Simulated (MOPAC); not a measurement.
# C2H13NSi3 (SMILES NCC([SiH3])([SiH3])[SiH3]): a chain of runs

Wanted: energy and gradient (PM7), then energy and gradient (PM7), then energy and forces (PM7), then energy and gradient (PM7), then energy and forces (PM7), then energy and forces (PM7), then energy and gradient (PM7) of C2H13NSi3. The setting varied is the field. 

Program for the calculation: MOPAC 23.2.5.

**1. Starting point**

The species is C2H13NSi3 (19 atoms), meant as a singlet with charge 0. As SMILES, `NCC([SiH3])([SiH3])[SiH3]`. The shape is that of a GFN2-xTB optimisation. This is one conformer, not always the lowest.

Some bond lengths: N1–C2 1.448 Å, C2–C3 1.545 Å, C3–Si4 1.909 Å, C3–Si5 1.909 Å, C3–Si6 1.910 Å, N1–H7 1.014 Å, N1–H8 1.014 Å, C2–H9 1.096 Å, C2–H10 1.096 Å, Si4–H11 1.470 Å, Si4–H12 1.462 Å, Si4–H13 1.466 Å, Si5–H14 1.470 Å, Si5–H15 1.466 Å, Si5–H16 1.462 Å, Si6–H17 1.466 Å. Some angles: N1–C2–C3 116.9°, C2–C3–Si4 110.4°, C2–C3–Si5 110.4°, C2–C3–Si6 107.4°, Si4–C3–Si5 110.0°, Si4–C3–Si6 109.3°, Si5–C3–Si6 109.3°, N1–C2–H9 106.6°, N1–C2–H10 106.6°, C3–C2–H9 109.5°.

**2. Energy and gradient at PM7 (electric field (0, 0, -1) V/angstrom) (run 1)**

input.mop

```
FIELD=(0,0,-1) DISP GRADIENTS 1SCF PM7 AUX(PRECISION=9) THREADS=1
job C2H13NSi3

N 1.486120 1 0.737890 1 -1.667020 1
C 0.899320 1 1.047160 1 -0.380140 1
C -0.104170 1 0.023560 1 0.195670 1
Si 0.745080 1 -1.666670 1 0.454110 1
Si -1.601460 1 -0.168790 1 -0.973010 1
Si -0.701940 1 0.693630 1 1.881650 1
H 0.764300 1 0.645570 1 -2.373050 1
H 1.994280 1 -0.138470 1 -1.623670 1
H 1.732150 1 1.177320 1 0.320230 1
H 0.408710 1 2.021440 1 -0.485990 1
H 1.098980 1 -2.296370 1 -0.826500 1
H -0.151440 1 -2.577890 1 1.163190 1
H 1.982490 1 -1.479520 1 1.218390 1
H -1.220690 1 -0.810970 1 -2.239700 1
H -2.148450 1 1.154800 1 -1.288140 1
H -2.626840 1 -1.000420 1 -0.345480 1
H 0.443870 1 0.864750 1 2.780400 1
H -1.660020 1 -0.227490 1 2.492810 1
H -1.340310 1 2.000460 1 1.696270 1
```

Run with:

```bash
$ mopac input.mop
```

input.out:

```text
MOPAC v23.2.5
PM7 CALCULATION RESULTS
[...]
           Empirical Formula: C2 H13 N Si3  =    19 atoms
      MOLECULAR POINT GROUP   :   Cs
[...]
     SCF FIELD WAS ACHIEVED
[...]
                              SUM =          8.28449 KCAL/MOL = FINAL HEAT OF FORMATION
          TOTAL ENERGY            =       -910.73047 EV
          ELECTRONIC ENERGY       =      -4161.74307 EV
          CORE-CORE REPULSION     =       3251.01260 EV
          COSMO AREA              =        184.53 SQUARE ANGSTROMS
          COSMO VOLUME            =        206.55 CUBIC ANGSTROMS
          GRADIENT NORM           =         76.92587          =       17.64800 PER ATOM
          IONIZATION POTENTIAL    =         10.331749 EV
          HOMO LUMO ENERGIES (EV) =        -10.332  0.999
          NO. OF FILLED LEVELS    =         19
          MOLECULAR WEIGHT        =        135.3879         POINT GROUP:  Cs
[...]
 DIPOLE           X         Y         Z       TOTAL
 POINT-CHG.    -0.835    -0.455     5.213     5.299
 HYBRID        -0.036    -0.433    -1.353     1.421
 SUM           -0.871    -0.888     3.860     4.056
[...]
 * JOB ENDED NORMALLY *
[...]
```

It took 0.06 s on 1 thread of Arm Neoverse N1, shared host.

**3. Energy and forces at PM7 (electric field (0, 0, -0.5) V/angstrom) (run 2)**

calc.mop

```
PM7 DISP FIELD=(0,0,-0.5) GRADIENTS 1SCF CHARGE=0 THREADS=1 AUX(PRECISION=6)
C2H13NSi3

N 1.486120 1 0.737890 1 -1.667020 1
C 0.899320 1 1.047160 1 -0.380140 1
C -0.104170 1 0.023560 1 0.195670 1
Si 0.745080 1 -1.666670 1 0.454110 1
Si -1.601460 1 -0.168790 1 -0.973010 1
Si -0.701940 1 0.693630 1 1.881650 1
H 0.764300 1 0.645570 1 -2.373050 1
H 1.994280 1 -0.138470 1 -1.623670 1
H 1.732150 1 1.177320 1 0.320230 1
H 0.408710 1 2.021440 1 -0.485990 1
H 1.098980 1 -2.296370 1 -0.826500 1
H -0.151440 1 -2.577890 1 1.163190 1
H 1.982490 1 -1.479520 1 1.218390 1
H -1.220690 1 -0.810970 1 -2.239700 1
H -2.148450 1 1.154800 1 -1.288140 1
H -2.626840 1 -1.000420 1 -0.345480 1
H 0.443870 1 0.864750 1 2.780400 1
H -1.660020 1 -0.227490 1 2.492810 1
H -1.340310 1 2.000460 1 1.696270 1
```

Run with:

```bash
$ mopac calc.mop
```

calc.out:

```text
MOPAC v23.2.5
PM7 CALCULATION RESULTS
[...]
           Empirical Formula: C2 H13 N Si3  =    19 atoms
      MOLECULAR POINT GROUP   :   Cs
[...]
     SCF FIELD WAS ACHIEVED
[...]
                              SUM =         16.35454 KCAL/MOL = FINAL HEAT OF FORMATION
          TOTAL ENERGY            =       -910.38052 EV
          ELECTRONIC ENERGY       =      -4159.82651 EV
          CORE-CORE REPULSION     =       3249.44599 EV
          COSMO AREA              =        184.53 SQUARE ANGSTROMS
          COSMO VOLUME            =        206.55 CUBIC ANGSTROMS
          GRADIENT NORM           =         68.77365          =       15.77776 PER ATOM
          IONIZATION POTENTIAL    =         10.060705 EV
          HOMO LUMO ENERGIES (EV) =        -10.061  1.207
          NO. OF FILLED LEVELS    =         19
          MOLECULAR WEIGHT        =        135.3879         POINT GROUP:  Cs
[...]
 DIPOLE           X         Y         Z       TOTAL
 POINT-CHG.    -0.927    -0.518     3.121     3.297
 HYBRID        -0.027    -0.426    -0.881     0.979
 SUM           -0.955    -0.945     2.240     2.612
[...]
 * JOB ENDED NORMALLY *
[...]
```

It took 0.06 s on 1 thread of Arm Neoverse N1, shared host.

Runs 3 to 6 aren't shown in full; the table further down has their settings and results.

**4. Energy and forces at PM7 (electric field (0, 0, 1) V/angstrom) (run 7)**

calc.mop

```
PM7 DISP FIELD=(0,0,1) 1SCF GRADIENTS AUX(PRECISION=6) THREADS=1
job C2H13NSi3

N      1.486120 1     0.737890 1    -1.667020 1
C      0.899320 1     1.047160 1    -0.380140 1
C     -0.104170 1     0.023560 1     0.195670 1
Si     0.745080 1    -1.666670 1     0.454110 1
Si    -1.601460 1    -0.168790 1    -0.973010 1
Si    -0.701940 1     0.693630 1     1.881650 1
H      0.764300 1     0.645570 1    -2.373050 1
H      1.994280 1    -0.138470 1    -1.623670 1
H      1.732150 1     1.177320 1     0.320230 1
H      0.408710 1     2.021440 1    -0.485990 1
H      1.098980 1    -2.296370 1    -0.826500 1
H     -0.151440 1    -2.577890 1     1.163190 1
H      1.982490 1    -1.479520 1     1.218390 1
H     -1.220690 1    -0.810970 1    -2.239700 1
H     -2.148450 1     1.154800 1    -1.288140 1
H     -2.626840 1    -1.000420 1    -0.345480 1
H      0.443870 1     0.864750 1     2.780400 1
H     -1.660020 1    -0.227490 1     2.492810 1
H     -1.340310 1     2.000460 1     1.696270 1
```

Run with:

```bash
$ mopac calc.mop
```

calc.out:

```text
MOPAC v23.2.5
PM7 CALCULATION RESULTS
[...]
           Empirical Formula: C2 H13 N Si3  =    19 atoms
      MOLECULAR POINT GROUP   :   Cs
[...]
     SCF FIELD WAS ACHIEVED
[...]
                              SUM =         14.57071 KCAL/MOL = FINAL HEAT OF FORMATION
          TOTAL ENERGY            =       -910.45787 EV
          ELECTRONIC ENERGY       =      -4155.20404 EV
          CORE-CORE REPULSION     =       3244.74616 EV
          COSMO AREA              =        184.53 SQUARE ANGSTROMS
          COSMO VOLUME            =        206.55 CUBIC ANGSTROMS
          GRADIENT NORM           =         66.46266          =       15.24758 PER ATOM
          IONIZATION POTENTIAL    =          8.624884 EV
          HOMO LUMO ENERGIES (EV) =         -8.625  0.280
          NO. OF FILLED LEVELS    =         19
          MOLECULAR WEIGHT        =        135.3879         POINT GROUP:  Cs
[...]
 DIPOLE           X         Y         Z       TOTAL
 POINT-CHG.    -0.962    -0.785    -3.408     3.628
 HYBRID        -0.017    -0.394     0.570     0.693
 SUM           -0.980    -1.180    -2.839     3.226
[...]
 * JOB ENDED NORMALLY *
[...]
```

It took 0.06 s on 1 thread of Arm Neoverse N1, shared host.

**5. The series**

```csv
run,level,field,heat of formation (kcal/mol),dipole moment (D),HOMO–LUMO gap (eV),dispersion energy (kJ/mol),wall time
1,"PM7 (electric field (0, 0, -1) V/angstrom)","(0, 0, -1)",8.28,4.06,11.33,-3.89,0.06 s
2,"PM7 (electric field (0, 0, -0.5) V/angstrom)","(0, 0, -0.5)",16.35,2.61,11.27,-3.89,0.06 s
3,"PM7 (electric field (0, 0, -0.2) V/angstrom)","(0, 0, -0.2)",19.15,1.88,11.12,-3.89,0.06 s
4,PM7,–,20.15,1.54,10.95,-3.89,0.06 s
5,"PM7 (electric field (0, 0, 0.2) V/angstrom)","(0, 0, 0.2)",20.45,1.45,10.57,-3.89,0.06 s
6,"PM7 (electric field (0, 0, 0.5) V/angstrom)","(0, 0, 0.5)",19.59,1.84,9.96,-3.89,0.06 s
7,"PM7 (electric field (0, 0, 1) V/angstrom)","(0, 0, 1)",14.57,3.23,8.90,-3.89,0.06 s
```

**6. Outcome**

| quantity | value |
| --- | --- |
| run 7, PM7: total energy | -33.45871 Eh |
| run 7, PM7: dipole moment | 3.23 D |
| run 7, PM7: HOMO–LUMO gap | 8.90 eV |
| run 7, PM7: dispersion energy | -3.89 kJ/mol |
| run 7, PM7: heat of formation at this unrelaxed shape | 14.6 kcal/mol |
| run 7, PM7: largest force on an atom | 1.678 eV/Å |

What this shows: Over the runs the total energy spans 0.528 eV. All runs together took 0.42 s, the longest 0.06 s.
